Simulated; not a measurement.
# CsBe2Se4: what a guessed cell relaxes into, part 2 of 2

Where does this trial cell of CsBe2Se4 go when cell and atoms are let free?

DFT PBE, scalar-relativistic, plane waves, PAW.

## (4) Full relaxation

The end of the coarse run is made exact in the group found at a tolerance of 0.06 Å and reduced to its primitive cell.

The input, input.yaml:

```yaml
crystal:
  lattice:
    - [-2.7503347551, 3.5723360041, 6.4486551481]
    - [2.7503347551, -3.5723360041, 6.4486551481]
    - [2.7503347551, 3.5723360041, -6.4486551481]
  atoms:
    - { symbol: Cs, position: [0.5, 0.0, 0.5] }
    - { symbol: Be, position: [0.7638360034, 0.2638360034, 0.5] }
    - { symbol: Be, position: [0.2361639966, 0.7361639966, 0.5] }
    - { symbol: Se, position: [0.5, 0.5, 0.5] }
    - { symbol: Se, position: [0.0, 0.0, 0.5] }
    - { symbol: Se, position: [0.0, 0.5, 0.0] }
    - { symbol: Se, position: [0.5, 0.0, 0.0] }
basis:
  ecutwfc: 420
kpoints:
  mp_grid: { grid: [10, 10, 10] }
hamiltonian:
  xc: pbe
scf:
  occupations: { method: gaussian, width: 0.1 }
output:
  forces: true
  stress: true
  eigenvalues: true
relax:
  adjacent_minimum: "off"
  f_tol: 0.01
  max_steps: 80
  cell: { stress_tol: 0.05 }
```

Run with:

```sh
> dft run input.yaml --threads 1 --pin off --max-ram 2560MiB --backend cpu --events-out ev --progress --plain --runs-dir out
```

Output:

```text
Warning: RAYON_NUM_THREADS=1 ignored (pool sized by the plan → 1); use --threads N
Engine: dft, x86_64-unknown-linux-gnu
Pseudopotentials: kind: paw
Pseudopotential: Cs, paw, valence charge 9, recommended cutoff 420 eV (normal), Cs.paw
Pseudopotential: Be, paw, valence charge 2, recommended cutoff 420 eV (normal), Be.paw
Pseudopotential: Se, paw, valence charge 16, recommended cutoff 420 eV (normal), Se.paw
Functional definition: PBE
  parameter kappa = 0.804
  parameter beta = 0.06672455060314922
  exchange = pbe_x(kappa = kappa, mu = beta*pi^2/3)
  correlation = pbe_c(beta = beta)
Crystal: 7 atoms, lattice volume = 253.435 Å³
Basis set: ecut = 420 eV, 4923 PW (Γ), exchange–correlation on 108×108×108 points (8 copies of the dense FFT grid, shifted against one another)
Bands: 47, of which v1, the nominal top of the filled ones, is band 39 counted from 1 (38 counted from 0)
Symmetry: 8 space group operations
Space group: Immm (ITA 71), of the structure as read, at distance tolerance 6.3e-5 Å
k-points: 171 of 1000
Non-local potential: Cs, projectors of the file, l = 0: 3, l = 1: 2, l = 2: 2, l = 3: 2
Non-local potential: Be, projectors of the file, l = 0: 2, l = 1: 2, l = 2: 1
Non-local potential: Se, projectors of the file, l = 0: 2, l = 1: 2, l = 2: 3, l = 3: 1
PAW form: soft (Blöchl's): semilocal exchange-correlation on the pseudo side does not see the compensation charge
PAW one-centre angular grid: Cs, 194 points (default); XC on 64 Gauss nodes
PAW one-centre angular grid: Be, 110 points (default); XC on 64 Gauss nodes
PAW one-centre angular grid: Se, 590 points (default); XC on 64 Gauss nodes
Initial density: superposition of atomic densities (neutral atoms: chi_scale 0, normalization atom), corrected by the library's trained network
Initial wavefunctions: pseudopotential atomic-orbital guess
Functional: x = pbe(κ = 0.804, μ = 0.2195149727645171), c = pbe(β = 0.06672455060314922)
SCF iter   1: F=—  HF=-27734.473137 eV  |F-HF|=—  |Δ(HF+E_count)|=         —  Δρ=1.92e-3  dr2=1.90e-2  ethr=1.77e-3  ⟨swp⟩=9.6  Hψ=34967  notcnv=0  defer=30
preconditioner: auto → none  [metal: Δε(μ)=0.092 eV  Ē_g=9.396 eV  σ=0.100 eV  W_gap=0.46  n_scr=46 (ndim 8)  ℏωp=13.8 eV  f_vac=0.308  D(μ)=0.84/eV (n_scr^D=0)  sad-step TF]
SCF iter   2: F=—  HF=-27734.473263 eV  |F-HF|=—  |Δ(HF+E_count)|=   1.26e-4  Δρ=1.11e-3  dr2=7.59e-3  ethr=2.46e-5  ⟨swp⟩=2.0  Hψ=11042  notcnv=0  defer=45
SCF iter   3: F=—  HF=-27734.473474 eV  |F-HF|=—  |Δ(HF+E_count)|=   2.11e-4  Δρ=4.54e-4  dr2=1.15e-3  ethr=9.86e-6  ⟨swp⟩=2.0  Hψ=11461  notcnv=0  defer=45
SCF iter   4: F=—  HF=-27734.473133 eV  |F-HF|=—  |Δ(HF+E_count)|=   3.41e-4  Δρ=1.18e-4  dr2=6.33e-5  ethr=1.49e-6  ⟨swp⟩=2.3  Hψ=13179  notcnv=0  defer=183
SCF iter   5: F=—  HF=-27734.473126 eV  |F-HF|=—  |Δ(HF+E_count)|=   6.42e-6  Δρ=2.59e-5  dr2=2.33e-6  ethr=8.22e-8  ⟨swp⟩=2.0  Hψ=10663  notcnv=0  defer=275
SCF iter   6: F=—  HF=-27734.473126 eV  |F-HF|=—  |Δ(HF+E_count)|=   3.73e-7  Δρ=6.00e-6  dr2=1.11e-7  ethr=3.02e-9  ⟨swp⟩=2.0  Hψ=10562  notcnv=0  defer=286
SCF iter   7: F=-27734.473126 eV  HF=-27734.473126 eV  |F-HF|=7.45e-9  |Δ(HF+E_count)|=   2.98e-8  Δρ=1.61e-6  dr2=1.15e-8  ethr=1.30e-10  ⟨swp⟩=10.2  Hψ=35718  notcnv=0
SCF 1 converged in 7 iterations: F = -27734.473126 eV  dr2 = 1.15e-8
relax step   1: F+E_penalty+E_count = -27734.47312574 eV  Δ(F+E_penalty+E_count) = +0.000e0 eV  max|allowed force component| = 3.045e-2 eV/Å  Δτ_max = 0.0000 Å  P = +0.166 GPa  Ω = 253.435 Å³  (7 SCF iters, dr2 threshold 1.00e-7 eV, accepted)
Crystal: 7 atoms, lattice volume = 254.884 Å³
Basis set: ecut = 420 eV, 4999 PW (Γ), exchange–correlation on 108×108×108 points (8 copies of the dense FFT grid, shifted against one another)
Initial density: handed on by an earlier stage of this run
Initial wavefunctions: those handed on with the density
iter 1 solved again at ethr=3.46e-6 eV; its pass at ethr=3.10e-3 eV (dr2=2.66e-3 eV) is discarded
SCF iter   1: F=—  HF=-27734.485241 eV  |F-HF|=—  |Δ(HF+E_count)|=         —  Δρ=9.12e-4  dr2=2.49e-3  ethr=3.46e-6  ⟨swp⟩=2.1  Hψ=44036  notcnv=0
preconditioner: auto → none  [metal: Δε(μ)=0.002 eV  Ē_g=9.336 eV  σ=0.100 eV  W_gap=0.01  n_scr=46 (ndim 8)  ℏωp=13.8 eV  f_vac=0.308  D(μ)=0.93/eV (n_scr^D=0)]
SCF iter   2: F=—  HF=-27734.484734 eV  |F-HF|=—  |Δ(HF+E_count)|=   5.07e-4  Δρ=3.12e-4  dr2=1.73e-4  ethr=3.24e-6  ⟨swp⟩=2.0  Hψ=10956  notcnv=0
SCF iter   3: F=—  HF=-27734.484765 eV  |F-HF|=—  |Δ(HF+E_count)|=   3.08e-5  Δρ=1.38e-4  dr2=3.24e-5  ethr=2.25e-7  ⟨swp⟩=2.4  Hψ=12802  notcnv=0
SCF iter   4: F=—  HF=-27734.484788 eV  |F-HF|=—  |Δ(HF+E_count)|=   2.31e-5  Δρ=2.28e-5  dr2=8.14e-7  ethr=4.21e-8  ⟨swp⟩=2.0  Hψ=11059  notcnv=0
SCF iter   5: F=-27734.484789 eV  HF=-27734.484789 eV  |F-HF|=5.85e-9  |Δ(HF+E_count)|=   8.58e-7  Δρ=3.19e-6  dr2=1.90e-8  ethr=9.09e-10  ⟨swp⟩=6.7  Hψ=35722  notcnv=0
SCF 2 converged in 5 iterations: F = -27734.484789 eV  dr2 = 1.90e-8
relax step   2: F+E_penalty+E_count = -27734.48478856 eV  Δ(F+E_penalty+E_count) = -1.166e-2 eV  max|allowed force component| = 1.151e-2 eV/Å  Δτ_max = 0.0116 Å  P = -0.116 GPa  Ω = 254.884 Å³  energy of the carried Pulay correction = -4.987e-5 eV  (5 SCF iters, dr2 threshold 7.00e-7 eV, accepted)
Crystal: 7 atoms, lattice volume = 254.539 Å³
Basis set: ecut = 420 eV, 4987 PW (Γ), exchange–correlation on 108×108×108 points (8 copies of the dense FFT grid, shifted against one another)
iter 1 solved again at ethr=6.15e-7 eV; its pass at ethr=3.10e-3 eV (dr2=4.73e-4 eV) is discarded
SCF iter   1: F=—  HF=-27734.489253 eV  |F-HF|=—  |Δ(HF+E_count)|=         —  Δρ=3.03e-4  dr2=2.74e-4  ethr=6.15e-7  ⟨swp⟩=3.0  Hψ=41296  notcnv=0
preconditioner: auto → Resta (q_TF=auto, 2.235 Å⁻¹)  ε∞=3.2  [insulator: Δε(μ)=0.153 eV  Ē_g=9.363 eV  σ=0.100 eV  W_gap=0.53  n_scr=46 (ndim 8)  ℏωp=13.8 eV  f_vac=0.308  D(μ)=0.93/eV (n_scr^D=0)  ε∞_Penn≈3.2]
SCF iter   2: F=—  HF=-27734.489217 eV  |F-HF|=—  |Δ(HF+E_count)|=   3.60e-5  Δρ=1.41e-4  dr2=5.20e-5  ethr=3.56e-7  ⟨swp⟩=2.0  Hψ=9656  notcnv=0
SCF iter   3: F=—  HF=-27734.489216 eV  |F-HF|=—  |Δ(HF+E_count)|=   4.32e-7  Δρ=3.04e-5  dr2=2.57e-6  ethr=6.75e-8  ⟨swp⟩=2.0  Hψ=11136  notcnv=0
SCF iter   4: F=-27734.489217 eV  HF=-27734.489217 eV  |F-HF|=2.69e-7  |Δ(HF+E_count)|=   7.49e-7  Δρ=1.23e-5  dr2=5.07e-7  ethr=9.09e-10  ⟨swp⟩=6.9  Hψ=35695  notcnv=0
SCF 3 converged in 4 iterations: F = -27734.489217 eV  dr2 = 5.07e-7
relax step   3: F+E_penalty+E_count = -27734.48921710 eV  Δ(F+E_penalty+E_count) = -4.429e-3 eV  max|allowed force component| = 2.247e-3 eV/Å  Δτ_max = 0.0035 Å  P = -0.006 GPa  Ω = 254.539 Å³  energy of the carried Pulay correction = -3.802e-5 eV  (4 SCF iters, dr2 threshold 7.00e-7 eV, accepted)
Crystal: 7 atoms, lattice volume = 254.672 Å³
iter 1 solved again at ethr=1.13e-8 eV; its pass at ethr=3.10e-3 eV (dr2=8.74e-6 eV) is discarded
SCF iter   1: F=—  HF=-27734.489319 eV  |F-HF|=—  |Δ(HF+E_count)|=         —  Δρ=4.54e-5  dr2=1.05e-5  ethr=1.13e-8  ⟨swp⟩=3.0  Hψ=38613  notcnv=0
preconditioner: auto → Resta (q_TF=auto, 2.235 Å⁻¹)  ε∞=3.2  [insulator: Δε(μ)=0.151 eV  Ē_g=9.362 eV  σ=0.100 eV  W_gap=0.52  n_scr=46 (ndim 8)  ℏωp=13.8 eV  f_vac=0.309  D(μ)=0.93/eV (n_scr^D=0)  ε∞_Penn≈3.2]
SCF iter   2: F=—  HF=-27734.489332 eV  |F-HF|=—  |Δ(HF+E_count)|=   1.32e-5  Δρ=2.47e-5  dr2=3.70e-6  ethr=1.13e-8  ⟨swp⟩=2.0  Hψ=9581  notcnv=0
SCF iter   3: F=—  HF=-27734.489303 eV  |F-HF|=—  |Δ(HF+E_count)|=   2.99e-5  Δρ=5.32e-6  dr2=2.46e-7  ethr=4.81e-9  ⟨swp⟩=2.2  Hψ=11444  notcnv=0
SCF iter   4: F=—  HF=-27734.489303 eV  |F-HF|=—  |Δ(HF+E_count)|=   1.92e-8  Δρ=2.85e-6  dr2=5.93e-8  ethr=3.20e-10  ⟨swp⟩=2.0  Hψ=14616  notcnv=0
SCF iter   5: F=-27734.489303 eV  HF=-27734.489303 eV  |F-HF|=2.62e-9  |Δ(HF+E_count)|=   1.59e-8  Δρ=7.83e-7  dr2=5.37e-9  ethr=8.55e-12  ⟨swp⟩=3.0  Hψ=31873  notcnv=0
SCF 4 converged in 5 iterations: F = -27734.489303 eV  dr2 = 5.37e-9
relax step   4: F+E_penalty+E_count = -27734.48930265 eV  Δ(F+E_penalty+E_count) = -8.555e-5 eV  max|allowed force component| = 2.338e-3 eV/Å  Δτ_max = 0.0008 Å  P = +0.010 GPa  Ω = 254.672 Å³  energy of the carried Pulay correction = -4.259e-5 eV  (5 SCF iters, dr2 threshold 6.58e-9 eV, accepted)
Initial wavefunctions: pseudopotential atomic-orbital guess (no wavefunctions were taken with the density)
iter 1 solved again at ethr=3.25e-6 eV; its pass at ethr=3.10e-3 eV (dr2=2.50e-3 eV) is discarded
SCF iter   1: F=—  HF=-27734.480039 eV  |F-HF|=—  |Δ(HF+E_count)|=         —  Δρ=2.99e-4  dr2=2.52e-5  ethr=3.25e-6  ⟨swp⟩=2.4  Hψ=48409  notcnv=0
eigensolver tolerance schedule: the retry pair's looser diagonalisation over-reported the residual by 98.27 of it (diagonalisation noise at 0.12 of the residual, at the tolerance the schedule requests for it); recorded, not acted on — ethr = c·dr2/N_el stays at c = 1.0e-1
preconditioner: auto → Resta (q_TF=auto, 2.235 Å⁻¹)  ε∞=3.2  [insulator: Δε(μ)=0.151 eV  Ē_g=9.336 eV  σ=0.100 eV  W_gap=0.52  n_scr=46 (ndim 8)  ℏωp=13.8 eV  f_vac=0.308  D(μ)=0.93/eV (n_scr^D=0)  ε∞_Penn≈3.2]
SCF iter   2: F=—  HF=-27734.486203 eV  |F-HF|=—  |Δ(HF+E_count)|=   6.16e-3  Δρ=1.50e-4  dr2=1.65e-6  ethr=3.28e-8  ⟨swp⟩=3.0  Hψ=13463  notcnv=0
SCF iter   3: F=—  HF=-27734.488566 eV  |F-HF|=—  |Δ(HF+E_count)|=   2.36e-3  Δρ=5.67e-5  dr2=1.66e-6  ethr=2.14e-9  ⟨swp⟩=3.9  Hψ=14736  notcnv=0
SCF iter   4: F=—  HF=-27734.489315 eV  |F-HF|=—  |Δ(HF+E_count)|=   7.49e-4  Δρ=1.47e-5  dr2=8.40e-7  ethr=2.14e-9  ⟨swp⟩=3.0  Hψ=12435  notcnv=0
SCF iter   5: F=—  HF=-27734.489364 eV  |F-HF|=—  |Δ(HF+E_count)|=   4.95e-5  Δρ=4.40e-6  dr2=1.72e-7  ethr=1.09e-9  ⟨swp⟩=2.7  Hψ=13453  notcnv=0
SCF iter   6: F=—  HF=-27734.489366 eV  |F-HF|=—  |Δ(HF+E_count)|=   2.19e-6  Δρ=1.52e-6  dr2=2.83e-8  ethr=2.23e-10  ⟨swp⟩=2.0  Hψ=9570  notcnv=0
SCF iter   7: F=—  HF=-27734.489366 eV  |F-HF|=—  |Δ(HF+E_count)|=   1.92e-8  Δρ=1.75e-7  dr2=2.44e-10  ethr=3.68e-11  ⟨swp⟩=2.0  Hψ=10202  notcnv=0
SCF iter   8: F=-27734.489366 eV  HF=-27734.489366 eV  |F-HF|=4.00e-11  |Δ(HF+E_count)|=  1.24e-10  Δρ=5.27e-8  dr2=3.44e-11  ethr=1.00e-12  ⟨swp⟩=7.0  Hψ=30344  notcnv=0
SCF 5 converged in 8 iterations: F = -27734.489366 eV  dr2 = 3.44e-11
relax step   5: F+E_penalty+E_count = -27734.48936630 eV  Δ(F+E_penalty+E_count) = -6.365e-5 eV  max|allowed force component| = 2.335e-3 eV/Å  Δτ_max = 0.0000 Å  P = +0.010 GPa  Ω = 254.672 Å³  stress off target by 3.25e-2 GPa  SCF on the basis re-selected at this cell (its energy is not comparable with the rows above)  (8 SCF iters)
basis re-selected at this cell: Δ(F+E_penalty+E_count) = -6.365e-5 eV, ΔP = -0.000 GPa vs the last step (what re-selecting the basis moved, of the pressure what is left beyond the Pulay correction that the steps carried, after the strain that the cell walked since its last selection, with what the two solves' SCF thresholds leave and, on support functions, any second-order correction that the steps lacked; it is no measure of the basis error at this ecutwfc). This SCF's stress stands 3.25e-2 GPa from its target on what of the cell is left free (relax.cell.stress_tol is 5.00e-2 GPa) and its largest allowed force component is 2.34e-3 eV/Å (relax.f_tol is 1.00e-2 eV/Å): within both
SCF converged after 8 iterations
Free energy (F): -27734.489366 eV
Harris-Foulkes:  -27734.489366 eV  (|F-HF|=4.00e-11)
Internal energy: -27734.484728 eV  (E = F + TS)
E sigma→0 (E₀):  -27734.487047 eV
Entropy (-TS):   -0.004638 eV (-0.663 meV/atom)
Fermi energy:    3.630598 eV
--- Per-component energies (eV) ---
  E_band       = -1890.201843
  E_kinetic    = 652.366225
  E_local      = -14833.053825  (includes V_loc(G=0)·N_el)
  E_nonlocal   = -2343.787360
  E_hartree    = 7169.934497
  E_xc         = -628.372947
  E_vxc        = -557.615496  (∫ρ·V_xc dr)
  E_paw        = -12830.824928  (= ΣΔE_a)
  E_vpaw       = 852.021384  (= ΣTr[D̂ρ^β])
  E_aug_tail   = -0.002333  (compensation charges beyond the density's cutoff)
  E_ewald      = -4920.744058
  E_smearing   = -0.004638  (= −TS)
  E_closure    = -0.000000  (closes the sum)
  Σ components = -27734.489366   (vs F -27734.489366, Δ=0.00e0)
--- Forces (eV/Å), atoms counted from 1 ---
  atom   1  Cs    -0.00000000    -0.00000000     0.00000000
  atom   2  Be    -0.00000000     0.00000000    -0.00233525
  atom   3  Be     0.00000000    -0.00000000     0.00233525
  atom   4  Se     0.00000000    -0.00000000     0.00000000
  atom   5  Se     0.00000000    -0.00000000     0.00000000
  atom   6  Se     0.00000000     0.00000000     0.00000000
  atom   7  Se     0.00000000     0.00000000    -0.00000000
  max |Σ_I F_I| component: 9.70e-29 eV/Å
--- Stress (GPa, compression-positive) ---
        0.003733       0.000000       0.000000
        0.000000      -0.005746      -0.000000
        0.000000      -0.000000       0.032548
  P = ⅓ Tr σ = 0.0102 GPa (0.102 kbar)
--- Band table (eV; the first three rows and the last of 171) ---
  k-point 0: bands = ["-44.0611", "-44.0604", "-44.0311", "-44.0310", "-44.0308", "-44.0303", "-44.0222", "-44.0218", "-43.9615", "-43.9614", "-43.9533", "-43.9533", "-43.8356", "-43.8352", "-43.8349", "-43.8345", "-43.8336", "-43.8325", "-43.8319", "-43.8309", "-18.6656", "-10.6975", "-10.1239", "-8.1984", "-7.4587", "-5.7003", "-5.4878", "-5.4838", "-3.4686", "-2.5826", "-1.1222", "-0.3931", "0.1231", "1.0750", "1.7198", "2.6416", "3.2877", "3.7797", "4.1441", "4.3225", "5.6047", "6.5086", "6.9305", "7.1403", "7.7154", "7.9636", "8.1078"]
  k-point 1: bands = ["-44.0603", "-44.0597", "-44.0318", "-44.0311", "-44.0308", "-44.0306", "-44.0224", "-44.0221", "-43.9613", "-43.9612", "-43.9535", "-43.9535", "-43.8356", "-43.8352", "-43.8349", "-43.8345", "-43.8335", "-43.8325", "-43.8320", "-43.8309", "-18.6655", "-10.6463", "-10.1003", "-8.2987", "-7.6072", "-5.6759", "-5.4885", "-5.4830", "-3.3206", "-2.4043", "-0.9820", "-0.4156", "0.1734", "1.0584", "1.6272", "2.4831", "3.1547", "3.4298", "4.3970", "4.5159", "5.7259", "6.1319", "6.6528", "7.0559", "7.7583", "8.0529", "8.0606"]
  k-point 2: bands = ["-44.0581", "-44.0576", "-44.0339", "-44.0333", "-44.0302", "-44.0300", "-44.0230", "-44.0227", "-43.9607", "-43.9607", "-43.9541", "-43.9541", "-43.8355", "-43.8352", "-43.8349", "-43.8346", "-43.8333", "-43.8325", "-43.8320", "-43.8311", "-18.6650", "-10.4936", "-10.0281", "-8.5528", "-7.9873", "-5.6236", "-5.4996", "-5.4742", "-2.9057", "-1.9437", "-0.5659", "-0.4654", "0.3244", "1.0209", "1.4347", "2.1706", "2.5157", "2.8733", "4.9686", "4.9921", "5.2863", "5.6870", "6.0949", "7.3871", "7.5454", "7.9517", "8.1987"]
  k-point 170: bands = ["-44.0611", "-44.0604", "-44.0311", "-44.0310", "-44.0308", "-44.0303", "-44.0222", "-44.0218", "-43.9615", "-43.9614", "-43.9533", "-43.9533", "-43.8356", "-43.8352", "-43.8349", "-43.8345", "-43.8336", "-43.8325", "-43.8319", "-43.8309", "-18.6652", "-10.7171", "-10.1286", "-8.2066", "-7.4578", "-5.4926", "-5.4564", "-5.4503", "-3.6587", "-2.5986", "-1.1403", "-0.4127", "-0.2715", "0.9539", "1.7093", "2.5205", "3.2155", "3.7740", "4.4502", "5.0357", "6.5108", "6.5226", "7.1392", "7.5565", "7.8930", "7.9348", "8.0170"]
--- Relaxed structure (4 steps of the walk, 4 accepted, 1 SCFs on fresh bases) ---
  F+E_penalty+E_count = -27734.48936630 eV   max|allowed force component| = 2.335e-3 eV/Å   (the final SCF, on the basis selected at the relaxed cell)
  cell:  # Å, volume = 254.6722 Å³
    - [-2.7822701960026244, 3.535497247705842, 6.472496498327536]
    - [2.7822701960026244, -3.535497247705842, 6.472496498327536]
    - [2.7822701960026244, 3.535497247705842, -6.472496498327536]
  atoms:
    - { symbol: Cs, position: [0.5000000000000001, -6.004586269681571e-21, 0.5000000000000001] }
    - { symbol: Be, position: [0.7644042566717197, 0.26440425667171963, 0.5000000000000001] }
    - { symbol: Be, position: [0.23559574332828043, 0.7355957433282805, 0.5] }
    - { symbol: Se, position: [0.5, 0.5, 0.5] }
    - { symbol: Se, position: [8.326672684688674e-17, 2.7755575615628914e-17, 0.5] }
    - { symbol: Se, position: [-8.326672684688674e-17, 0.5, -5.551115123125783e-17] }
    - { symbol: Se, position: [0.5, -2.7755575615628914e-17, 5.551115123125783e-17] }
```

It took 10 min on 1 thread of Intel Xeon at 2.70GHz, shared host; peak memory 1.5 GiB.

The steps of the relaxation:

```csv
step,E - E(step 1) (eV/cell),largest force component (eV/Å),pressure (GPa),volume (Å³)
1,0.0000,0.0305,0.17,253.44
2,-0.0117,0.0115,-0.12,254.88
3,-0.0161,0.0022,-0.01,254.54
4,-0.0162,0.0023,0.01,254.67
5,-0.0162,0.0023,0.01,254.67
```

Step 1 is the start. Step 5 repeats the geometry before it on a plane-wave basis chosen anew for that cell, so its energy need not be comparable with the rows above.

Lengths and angles in the start's conventional setting:

|  | before | after | change |
| --- | --- | --- | --- |
| a (Å) | 5.501 | 5.565 | +1.2 % |
| b (Å) | 7.145 | 7.071 | -1.0 % |
| c (Å) | 12.897 | 12.945 | +0.4 % |
| volume (Å³/atom) | 36.21 | 36.38 | +0.5 % |
| shortest distance (Å) | 2.261 | 2.257 | -0.2 % |
| space group (0.01 Å) | Immm | Immm | same |

The run keeps the 8 symmetry operations of the start, so it could not have lowered the symmetry.

## (5) Changing settings: mp_grid.shift [0.5, 0.5, 0.5], eigensolver.kind davidson, chi_scale 0.0

The input, input.yaml:

```yaml
crystal:
  lattice:
    - [-2.782270196, 3.5354972477, 6.4724964983]
    - [2.782270196, -3.5354972477, 6.4724964983]
    - [2.782270196, 3.5354972477, -6.4724964983]
  atoms:
    - { symbol: Cs, position: [0.5, 0.0, 0.5] }
    - { symbol: Be, position: [0.7644042567, 0.2644042567, 0.5] }
    - { symbol: Be, position: [0.2355957433, 0.7355957433, 0.5] }
    - { symbol: Se, position: [0.5, 0.5, 0.5] }
    - { symbol: Se, position: [0.0, 0.0, 0.5] }
    - { symbol: Se, position: [0.0, 0.5, 0.0] }
    - { symbol: Se, position: [0.5, 0.0, 0.0] }
basis:
  ecutwfc: 420
kpoints:
  mp_grid: { grid: [10, 10, 10], shift: [0.5, 0.5, 0.5] }
hamiltonian:
  xc: pbe
scf:
  occupations: { method: gaussian, width: 0.1 }
  eigensolver: { kind: davidson }
  initial_density: { chi_scale: 0.0 }
output:
  forces: true
  eigenvalues: true
  stress: true
```

Run with:

```sh
> dft run input.yaml --threads 1 --pin off --max-ram 2560MiB --backend cpu --events-out ev --progress --plain --runs-dir out
```

Output, cut to the lines that bear on the results:

```text
Warning: RAYON_NUM_THREADS=1 ignored (pool sized by the plan → 1); use --threads N
[...]
[... 5 set-up lines as earlier in the session ...]
[...]
Crystal: 7 atoms, lattice volume = 254.672 Å³
Basis set: ecut = 420 eV, 4987 PW (Γ), exchange–correlation on 108×108×108 points (8 copies of the dense FFT grid, shifted against one another)
Bands: 47, of which v1, the nominal top of the filled ones, is band 39 counted from 1 (38 counted from 0)
[... 2 set-up lines as earlier in the session ...]
k-points: 170 of 1000
[...]
SCF converged after 9 iterations
Free energy (F): -27734.489367 eV
[...]
E sigma→0 (E₀):  -27734.487048 eV
Entropy (-TS):   -0.004638 eV (-0.663 meV/atom)
Fermi energy:    3.630522 eV
[...]
--- Forces (eV/Å), atoms counted from 1 ---
  atom   1  Cs     0.00000000     0.00000000    -0.00000000
  atom   2  Be     0.00000000     0.00000000    -0.00234211
  atom   3  Be     0.00000000     0.00000000     0.00234211
  atom   4  Se     0.00000000    -0.00000000     0.00000000
  atom   5  Se    -0.00000000     0.00000000     0.00000000
  atom   6  Se     0.00000000     0.00000000     0.00000000
  atom   7  Se    -0.00000000     0.00000000     0.00000000
[...]
--- Stress (GPa, compression-positive) ---
        0.003649       0.000000       0.000000
        0.000000      -0.005780       0.000000
        0.000000       0.000000       0.032681
  P = ⅓ Tr σ = 0.0102 GPa (0.102 kbar)
--- Band table (eV; the first three rows and the last of 170) ---
[...]
```

It took 3.4 min on 1 thread of Intel Xeon at 2.70GHz, shared host; peak memory 1.3 GiB.

```csv
run,ending,energy change,pressure (GPa),gap (eV),force (eV/Å),cycles,time
step 4,converged,0,0.0,0.00,0.00,-,10 min
variant,converged,0.0 meV/atom,0.0,0.00,0.00,9,3.4 min
```

Changing the k-point mesh, solver and start leaves the energy as it was (0.0 meV/atom).

## (6) Results

What follows sums up all 2 parts. Changes of volume or cell count from the first structure of part 1.

```
                              quantity                                                                       value
symmetry at the end (tolerance 0.05 Å)                                                   space group Immm (No. 71)
                     conventional cell  a = 5.565 Å, b = 7.071 Å, c = 12.945 Å, α = 90.00°, β = 90.00°, γ = 90.00°
                                volume                                                               36.38 Å³/atom
              energy over the elements                                                               -0.27 eV/atom
                       gap on the mesh                                                                none (metal)
```

The space group Immm (No. 71) is kept, and the volume per atom shrinks by 30.7 % from the first guess. It lies below the elements, which doesn't yet make it stable: competing phases were not computed in this session. No finished test with a distortion of lower symmetry is shown, so the end may be a saddle point. Spin polarisation is off in the runs that give these values; a magnetic solution could lie lower. Where forces pass 15 eV/Å atoms stand far too close, the PAW spheres overlap strongly and those numbers are rough.
